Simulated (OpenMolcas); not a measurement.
# WH3O4 (WO(OH)3), step by step

We compute a series of 8 runs (ROHF/ANO-RCC-MB, CASSCF(1,5)/ANO-RCC-VDZ, CASPT2[IPEA 0](1,5)/ANO-RCC-VDZ, PC-NEVPT2(1,5)/ANO-RCC-VDZ, MC-PDFT[tOreLYP](1,5)/ANO-RCC-VDZ, SC-NEVPT2(1,5)/ANO-RCC-VDZ) of WH3O4 (WO(OH)3). 

Program for the calculation: OpenMolcas 26.06.

**1. The system as given**

WH3O4 has 8 atoms, charge 0, and is taken as a doublet. As SMILES, `[O]=[W]([OH])([OH])[OH]`. The shape comes from GFN2-xTB, which is rough for such elements, and wasn't checked as a minimum. This is one conformer, not always the lowest.

Bond lengths: W1–O2 1.686 Å, W1–O3 1.826 Å, W1–O5 1.913 Å, W1–O7 1.913 Å, O3–H4 0.960 Å, O5–H6 0.970 Å, O7–H8 0.970 Å. Angles: O2–W1–O3 160.5°, O2–W1–O5 96.9°, O2–W1–O7 97.0°, O3–W1–O5 86.9°, O3–W1–O7 86.8°, O5–W1–O7 155.0°, W1–O3–H4 174.7°, W1–O5–H6 127.9°, W1–O7–H8 128.4°.

**2. A single-point energy at ROHF/ANO-RCC-MB (DKH2) (run 1)**

The input, step1.inp:

```
&gateway
 coord
 8
 angstrom
 W       -0.164720      -0.039150       0.225740
 O       -1.270950      -0.306150       1.469440
 O        1.405100       0.327350      -0.632520
 H        2.187170       0.506000      -1.160470
 O       -0.672620       1.766490      -0.150530
 H       -1.378930       2.285210       0.264420
 O        0.152300      -1.875920      -0.202600
 H       -0.257350      -2.663830       0.186520
 basis=ANO-RCC-MB
 group=NoSym

&seward

&scf
 uhf
 spin=2
 prorbitals=1 1

&rasscf
 fileorb=$Project.UnaOrb
 spin=2
 nactel=1 0 0
 inactive=54
 ras2=1
 outorbitals=Canonical
 orblisting=Nothing
```

On the command line:

```
$ export MOLCAS_MEM=1860
$ pymolcas step1.inp > step1.log
```

What it wrote (excerpt; [...] marks lines left out):

```text
--- Start Module: gateway ---
[...]
--- Stop Module: gateway /rc=_RC_ALL_IS_WELL_ ---
[...]
      Basis functions           66
[...]
--- Start Module: scf ---
[...]
       Convergence after  23 Iterations
[...]
::    Total SCF energy                             -16428.7100685923
[...]
      Total spin, S                                     0.5786037570
[...]
--- Stop Module: scf /rc=_RC_ALL_IS_WELL_ ---
[...]
--- Start Module: rasscf ---
[...]
      Number of active orbitals                  1
[...]
      Spin quantum number                      0.5
[...]
      Active orbitals                            1
[...]
      Number of CSFs                             1
[...]
      Number of root(s) required                 1
[...]
      Convergence after 14 iterations
[...]
      printout of CI-coefficients larger than  0.05 for root  1
      energy=  -16428.706540
      conf/sym  1     Coeff  Weight
             1  u   1.00000 1.00000
      Natural orbitals and occupation numbers for root  1
      sym 1:   1.000000
      ************************************************************************************************************************
      *                                                    Final results                                                     *
[...]
::    RASSCF root number  1 Total energy: -16428.70654035
[...]
      Total electronic charge=  109.000000
      Total            charge=   -0.000000
[...]
      Dipole Moment (debye):
      Origin of the operator (angstrom)=   -0.1431   -0.0338    0.1935
                   X=  5.9474E-01               Y=  1.1307E-01               Z= -3.7604E-01           Total=  7.1267E-01
      Quadrupole Moment (debye*angstrom):
[...]
--- Stop Module: rasscf /rc=_RC_ALL_IS_WELL_ ---
[...]
```

Run time: 23 s. Hardware: 1 thread of Arm Neoverse V1, shared host; peak memory 0.45 GiB.

**3. The vertical excitations at CASSCF(1,5)/ANO-RCC-VDZ (DKH2, RICD fitting, 5 states averaged) (run 2)**

The input, step2.input:

```
&GATEWAY
 Coord
 8
 angstrom
 W       -0.164720      -0.039150       0.225740
 O       -1.270950      -0.306150       1.469440
 O        1.405100       0.327350      -0.632520
 H        2.187170       0.506000      -1.160470
 O       -0.672620       1.766490      -0.150530
 H       -1.378930       2.285210       0.264420
 O        0.152300      -1.875920      -0.202600
 H       -0.257350      -2.663830       0.186520
 Basis = ANO-RCC-MB
 Group = NoSym

&SEWARD

&RASSCF
 FileOrb = $CurrDir/step1.RasOrb
 Alter = 1
 1 59 61
 Spin = 2
 Nactel = 1 0 0
 Inactive = 54
 Ras2 = 5
 CIRoot = 5 5 1
 OrbListing = Nothing
>>> COPY $Project.RunFile RUNFIL1
>>> COPY $Project.RasOrb INPORB

&GATEWAY
 Coord
 8
 angstrom
 W       -0.164720      -0.039150       0.225740
 O       -1.270950      -0.306150       1.469440
 O        1.405100       0.327350      -0.632520
 H        2.187170       0.506000      -1.160470
 O       -0.672620       1.766490      -0.150530
 H       -1.378930       2.285210       0.264420
 O        0.152300      -1.875920      -0.202600
 H       -0.257350      -2.663830       0.186520
 Basis = ANO-RCC-VDZ
 Group = NoSym
 RICD

&SEWARD
>>> COPY $Project.RunFile RUNFIL2

&EXPBAS

&RASSCF
 FileOrb = $Project.ExpOrb
 Spin = 2
 Nactel = 1 0 0
 Inactive = 54
 Ras2 = 5
 CIRoot = 5 5 1
 OrbListing = Nothing
```

On the command line:

```
$ export MOLCAS_MEM=1860
$ pymolcas step2.input > step2.log
```

What it wrote:

```text
--- Start Module: gateway ---

                                              &GATEWAY

                       available to each process: 1.9 GB of memory, 1 thread

++    Symmetry information:
      ---------------------

                    Character Table for C1

                             E
                    a        1  x, y, xy, Rz, z, xz, Ry, yz, Rx, I
--

++    Basis set information:
      ----------------------

      Basis set label: W.ANO-RCC...6S5P3D1F.

      Electronic valence basis set:
      ------------------
      Associated Effective Charge  74.000000 au
      Associated Actual Charge     74.000000 au
      Nuclear Model: Point charge

      Shell  nPrim  nBasis  Cartesian Spherical Contaminant
         s      24       6        X
         p      21       5        X
         d      15       3                 X
         f      11       1                 X

      Basis set label: O.ANO-RCC...2S1P.

      Electronic valence basis set:
      ------------------
      Associated Effective Charge   8.000000 au
      Associated Actual Charge      8.000000 au
      Nuclear Model: Point charge

      Shell  nPrim  nBasis  Cartesian Spherical Contaminant
         s      14       2        X
         p       9       1        X

      Basis set label: H.ANO-RCC...1S.

      Electronic valence basis set:
      ------------------
      Associated Effective Charge   1.000000 au
      Associated Actual Charge      1.000000 au
      Nuclear Model: Point charge

      Shell  nPrim  nBasis  Cartesian Spherical Contaminant
         s       8       1        X

      Basis set label: O.ANO-RCC...2S1P.

      Electronic valence basis set:
      ------------------
      Associated Effective Charge   8.000000 au
      Associated Actual Charge      8.000000 au
      Nuclear Model: Point charge

      Shell  nPrim  nBasis  Cartesian Spherical Contaminant
         s      14       2        X
         p       9       1        X

      Basis set label: H.ANO-RCC...1S.

      Electronic valence basis set:
      ------------------
      Associated Effective Charge   1.000000 au
      Associated Actual Charge      1.000000 au
      Nuclear Model: Point charge

      Shell  nPrim  nBasis  Cartesian Spherical Contaminant
         s       8       1        X

      Basis set label: O.ANO-RCC...2S1P.

      Electronic valence basis set:
      ------------------
      Associated Effective Charge   8.000000 au
      Associated Actual Charge      8.000000 au
      Nuclear Model: Point charge

      Shell  nPrim  nBasis  Cartesian Spherical Contaminant
         s      14       2        X
         p       9       1        X

      Basis set label: H.ANO-RCC...1S.

      Electronic valence basis set:
      ------------------
      Associated Effective Charge   1.000000 au
      Associated Actual Charge      1.000000 au
      Nuclear Model: Point charge

      Shell  nPrim  nBasis  Cartesian Spherical Contaminant
         s       8       1        X
--

++    Molecular structure info:
      -------------------------

                    ************************************************
                    **** Cartesian Coordinates / bohr, angstrom ****
                    ************************************************

     Center  Label                x              y              z                     x              y              z
        1      W1              -0.311276      -0.073983       0.426587             -0.164720      -0.039150       0.225740
        2      O2              -2.401747      -0.578540       2.776839             -1.270950      -0.306150       1.469440
        3      O3               2.655254       0.618602      -1.195290              1.405100       0.327350      -0.632520
[... 4 lines of this table left out ...]
        8      H8              -0.486321      -5.033909       0.352472             -0.257350      -2.663830       0.186520

                    ***************************************
                    *    InterNuclear Distances / bohr    *
                    ***************************************

               1 W1            2 O2            3 O3            4 H4            5 O5            6 H6
    1 W1       0.000000
    2 O2       3.185645        0.000000
    3 O3       3.451153        6.540965        0.000000
    4 H4       5.260827        8.352206        1.814807        0.000000
    5 O5       3.615198        5.098108        4.862276        6.206596        0.000000
    6 H6       4.956147        5.404379        6.651337        7.998023        1.832282        0.000000
    7 O7       3.614123        5.100698        4.858007        6.190621        7.058160        8.425249
    8 H8       4.963568        5.421875        6.649507        7.981243        8.432878        9.590617

               7 O7            8 H8
    7 O7       0.000000
    8 H8       1.832186        0.000000

                    *******************************************
                    *    InterNuclear Distances / angstrom    *
                    *******************************************

[... 116 lines left out ...]
      weights                                0.200 0.200 0.200 0.200 0.200
[... 41 lines left out ...]
      Convergence after 26 iterations
[... 10 lines left out ...]
      printout of CI-coefficients larger than  0.05 for root  1
[... 1 line left out ...]
      conf/sym  11111     Coeff  Weight
[... 6 lines left out ...]
      energy=  -16428.630298
[... 6 lines left out ...]
      printout of CI-coefficients larger than  0.05 for root  3
[... 1 line left out ...]
      conf/sym  11111     Coeff  Weight
[... 6 lines left out ...]
      energy=  -16428.559894
[... 6 lines left out ...]
      printout of CI-coefficients larger than  0.05 for root  5
[... 1 line left out ...]
      conf/sym  11111     Coeff  Weight
[... 5 lines left out ...]
      Natural orbitals and occupation numbers for root  2
[... 5 lines left out ...]
      Natural orbitals and occupation numbers for root  4
[... 6 lines left out ...]
      *                                                    Final results                                                     *
[... 6 lines left out ...]
      RASSCF energy for state  5                 -16428.40034619
[... 12 lines left out ...]
::    RASSCF root number  1 Total energy: -16428.70266398
[... 1 line left out ...]
::    RASSCF root number  3 Total energy: -16428.57223977
[... 1 line left out ...]
::    RASSCF root number  5 Total energy: -16428.40034619
[... 29 lines left out ...]
      Dipole Moment (debye):
[... 129 lines left out ...]
      Dipole Moment (debye):
[... 130 lines left out ...]
      Dipole Moment (debye):
[... 129 lines left out ...]
      Dipole Moment (debye):
[... 130 lines left out ...]
      Dipole Moment (debye):
[... 102 lines left out ...]
      Natural orbitals for root   2 are written to the RASORB.2 file
[... 1 line left out ...]
      Natural orbitals for root   4 are written to the RASORB.4 file
[... 1 line left out ...]
      Spin density orbitals for root   1 are written to the SPDORB.1 file
[... 1 line left out ...]
      Spin density orbitals for root   3 are written to the SPDORB.3 file
[... 1 line left out ...]
      Spin density orbitals for root   5 are written to the SPDORB.5 file
[... 288 lines left out ...]
      weights                                0.200 0.200 0.200 0.200 0.200
[... 38 lines left out ...]
      Convergence after 18 iterations
[... 10 lines left out ...]
      printout of CI-coefficients larger than  0.05 for root  1
[... 1 line left out ...]
      conf/sym  11111     Coeff  Weight
[... 7 lines left out ...]
      energy=  -16428.844454
[... 7 lines left out ...]
      printout of CI-coefficients larger than  0.05 for root  3
[... 1 line left out ...]
      conf/sym  11111     Coeff  Weight
[... 7 lines left out ...]
      energy=  -16428.780347
[... 7 lines left out ...]
      printout of CI-coefficients larger than  0.05 for root  5
[... 1 line left out ...]
      conf/sym  11111     Coeff  Weight
[... 7 lines left out ...]
      Natural orbitals and occupation numbers for root  2
[... 5 lines left out ...]
      Natural orbitals and occupation numbers for root  4
[... 6 lines left out ...]
      *                                                    Final results                                                     *
[... 6 lines left out ...]
      RASSCF energy for state  5                 -16428.62037457
[... 12 lines left out ...]
::    RASSCF root number  1 Total energy: -16428.90594093
[... 1 line left out ...]
::    RASSCF root number  3 Total energy: -16428.79217035
[... 1 line left out ...]
::    RASSCF root number  5 Total energy: -16428.62037457
[... 29 lines left out ...]
      Dipole Moment (debye):
[... 130 lines left out ...]
      Dipole Moment (debye):
[... 129 lines left out ...]
      Dipole Moment (debye):
[... 129 lines left out ...]
      Dipole Moment (debye):
[... 96 lines left out ...]
      NBO located      0.984 non-bonded electrons on atom O7
      NBO located      0.934 non-bonded electrons on atom O7
      The remaining   10.184 electrons are to be considered as diffuse
--

--

      Von Neumann Entropy (Root   5) =  0.50000

      Mulliken population analysis for root number:  5
      -----------------------------------------------

++    Molecular charges:
      ------------------

      Mulliken charges per centre
      ---------------------------

                W1      O2      O3      H4      O5      H6      O7      H8
      Total   72.0951  8.5598  8.8900  0.6102  8.7856  0.6361  8.7865  0.6367

      N-E      1.9049 -0.5598 -0.8900  0.3898 -0.7856  0.3639 -0.7865  0.3633

      Total electronic charge=  109.000000

      Total            charge=   -0.000000
--

      Expectation values of various properties for root number:  5
      -----------------------------------------------------------

++    Molecular properties:
      ---------------------

      Charge (e):
                      =   -0.0000
      Dipole Moment (debye):
      Origin of the operator (angstrom)=   -0.1431   -0.0338    0.1935
                   X= -3.8558E-01               Y= -9.1251E-02               Z= -1.5312E+00           Total=  1.5817E+00
      Quadrupole Moment (debye*angstrom):
      Origin of the operator (angstrom)=   -0.1431   -0.0338    0.1935
                  XX= -5.2056E+01              XY=  1.5329E+00              XZ=  2.0380E+00              YY= -5.8750E+01
                  YZ=  5.1385E-01              ZZ= -5.8491E+01
      In traceless form (debye*angstrom)
                  XX=  6.5645E+00              XY=  2.2994E+00              XZ=  3.0571E+00              YY= -3.4768E+00
                  YZ=  7.7077E-01              ZZ= -3.0877E+00
--

      Mulliken spin population analysis for root number:  5
      ---------------------------------------------------

++    Molecular charges:
      ------------------

      Mulliken spin population per centre
      ---------------------------

                W1      O2      O3      H4      O5      H6      O7      H8
      Total    0.8672  0.0442  0.0042 -0.0065  0.0219  0.0234  0.0216  0.0240

      Total electronic spin=    1.000000
--

      LoProp population analysis for root number:  5
      -----------------------------------------------

++    LoProp analysis:
      ----------------

++    Static properties:
      ------------------

      LoProp Charges per center

                   W1       O2       O3       H4       O5       H6       O7       H8
      Nuclear     74.0000   8.0000   8.0000   1.0000   8.0000   1.0000   8.0000   1.0000
      Electronic -71.8556  -8.6330  -8.7900  -0.6412  -8.8736  -0.6664  -8.8738  -0.6665

      Total        2.1444  -0.6330  -0.7900   0.3588  -0.8736   0.3336  -0.8738   0.3335
--

      Natural Bond Order analysis for root number:  5

++    Natural Bond Order analysis
      ---------------------------
      Based on LoProp computed density
      -------------------------------------------------------------------------------------
      Atom A       Atom B       Bond Order
      -------------------------------------------------------------------------------------
      NBO located      0.943 non-bonded electrons on atom W1
      NBO located      0.947 non-bonded electrons on atom W1
      NBO located      1.019 non-bonded electrons on atom W1
      NBO located      0.966 non-bonded electrons on atom W1
      NBO located      0.970 non-bonded electrons on atom W1
      NBO located      0.997 non-bonded electrons on atom W1
      NBO located      1.000 non-bonded electrons on atom W1
      NBO located      1.000 non-bonded electrons on atom W1
      NBO located      0.999 non-bonded electrons on atom W1
      NBO located      0.999 non-bonded electrons on atom W1
      NBO located      1.000 non-bonded electrons on atom W1
      NBO located      1.000 non-bonded electrons on atom W1
      NBO located      1.000 non-bonded electrons on atom W1
      NBO located      1.000 non-bonded electrons on atom W1
      NBO located      1.000 non-bonded electrons on atom W1
      NBO located      1.000 non-bonded electrons on atom W1
      NBO located      1.000 non-bonded electrons on atom W1
      NBO located      1.000 non-bonded electrons on atom W1
      NBO located      1.000 non-bonded electrons on atom W1
      NBO located      1.000 non-bonded electrons on atom W1
      NBO located      1.000 non-bonded electrons on atom W1
      NBO located      1.000 non-bonded electrons on atom W1
      NBO located      1.000 non-bonded electrons on atom W1
      NBO located      1.000 non-bonded electrons on atom W1
      NBO located      1.000 non-bonded electrons on atom W1
      NBO located      1.000 non-bonded electrons on atom W1
      NBO located      1.000 non-bonded electrons on atom W1
      NBO located      1.000 non-bonded electrons on atom W1
      NBO located      1.000 non-bonded electrons on atom W1
      NBO located      1.000 non-bonded electrons on atom W1
      NBO located      1.000 non-bonded electrons on atom W1
      NBO located      1.000 non-bonded electrons on atom W1
      NBO located      1.000 non-bonded electrons on atom W1
      NBO located      1.000 non-bonded electrons on atom W1
      NBO located      1.000 non-bonded electrons on atom W1
      NBO located      0.999 non-bonded electrons on atom O2
      NBO located      0.964 non-bonded electrons on atom O3
      NBO located      0.999 non-bonded electrons on atom O3
      NBO located      1.003 non-bonded electrons on atom O3
      NBO located      0.999 non-bonded electrons on atom O5
      NBO located      1.000 non-bonded electrons on atom O5
      NBO located      0.998 non-bonded electrons on atom O7
      NBO located      0.986 non-bonded electrons on atom O7
      NBO located      0.908 non-bonded electrons on atom O7
      The remaining   11.624 electrons are to be considered as diffuse
--

--

      Average orbitals are written to the RASORB file
      Natural orbitals for root   1 are written to the RASORB.1 file
      Natural orbitals for root   2 are written to the RASORB.2 file
      Natural orbitals for root   3 are written to the RASORB.3 file
      Natural orbitals for root   4 are written to the RASORB.4 file
      Natural orbitals for root   5 are written to the RASORB.5 file
      Spin density orbitals for root   1 are written to the SPDORB.1 file
      Spin density orbitals for root   2 are written to the SPDORB.2 file
      Spin density orbitals for root   3 are written to the SPDORB.3 file
      Spin density orbitals for root   4 are written to the SPDORB.4 file
      Spin density orbitals for root   5 are written to the SPDORB.5 file

--- Stop Module: rasscf /rc=_RC_ALL_IS_WELL_ ---
           step2.RasOrb step2.RasOrb.1 step2.RasOrb.2 step2.RasOrb.3 step2.RasOrb.4 step2.RasOrb.5 step2.rasscf.h5 step2.SpdOrb.1 step2.SpdOrb.2 step2.SpdOrb.3 step2.SpdOrb.4
           step2.SpdOrb.5 xmldump
--- Module rasscf spent 13 seconds ---

.##################.
.# Happy landing! #.
.##################.

    Timing: Wall=62.93 User=59.27 System=3.63
```

It took 63 s on 1 thread of Arm Neoverse V1, shared host; peak memory 0.61 GiB.

The roots found:

| excited state | energy (eV) |
| --- | --- |
| 1 | 1.673 |
| 2 | 3.096 |
| 3 | 3.418 |
| 4 | 7.771 |

Runs 3 to 7 aren't shown in full; the table further down has their settings and results.

[end of part 1 of 2]
